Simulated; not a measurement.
# ScCu: the cost of one run

Program: an electronic-structure code. Level of theory: DFT PBEsol, scalar-relativistic, plane waves, PAW. These are calculated values, not measurements.

## Step 1: The starting structure

Symmetry: Pm-3m, No. 221, cubic system. The conventional cell has a = 3.256 Å, b = 3.256 Å, c = 3.256 Å, α = 90.00°, β = 90.00°, γ = 90.00°. Sc (site symmetry m-3m) is surrounded by 8 Cu at 2.82 Å. Around Cu (site symmetry m-3m) lie 8 Sc at 2.82 Å.

Structure file:

```
Sc Cu
1.0
     3.25600    0.00000    0.00000
     0.00000    3.25600    0.00000
     0.00000    0.00000    3.25600
Sc Cu
1 1
Direct
  0.50000 0.50000 0.50000
  0.00000 0.00000 0.00000
```

The cell is taken as given, not relaxed at this level.

## Step 2: The reference cell

The reference gives a free energy of -8700.6731 eV, pressure -3.88 GPa, largest force 0.000 eV/Å and gap on the mesh none (metal). It was computed beforehand with the settings of the runs below.

## Step 3: Setting up one atom moved over a plane

Atom 2 (Cu) is moved by p along (1.000, 0.000, 0.000) and q along (0.000, 0.000, 1.000) (Å), all else fixed; its images in the other cells move with it. Points alike by symmetry are run once.

## Step 4: At p = -0.300, q = -0.300

The input, input.yaml:

```yaml
crystal:
  lattice:
    - [3.256, 0.0, 0.0]
    - [0.0, 3.256, 0.0]
    - [0.0, 0.0, 3.256]
  atoms:
    - { symbol: Sc, position: [0.5, 0.5, 0.5] }
    - { symbol: Cu, position: [-0.0921375921, 0.0, -0.0921375921] }
basis:
  ecutwfc: 420
kpoints:
  mp_grid: { grid: [14, 14, 14] }
hamiltonian:
  xc: pbesol
scf:
  occupations: { method: gaussian, width: 0.15 }
output:
  forces: true
  stress: true
  eigenvalues: true
```

Command:

```console
> dft run input.yaml --threads 1 --pin off --max-ram 2560MiB --backend cpu --events-out ev --progress --plain --runs-dir out
```

What time and memory should one allow on 1 thread of Arm Neoverse V1, shared host?

About 28 s, with a peak of 0.57 GiB.
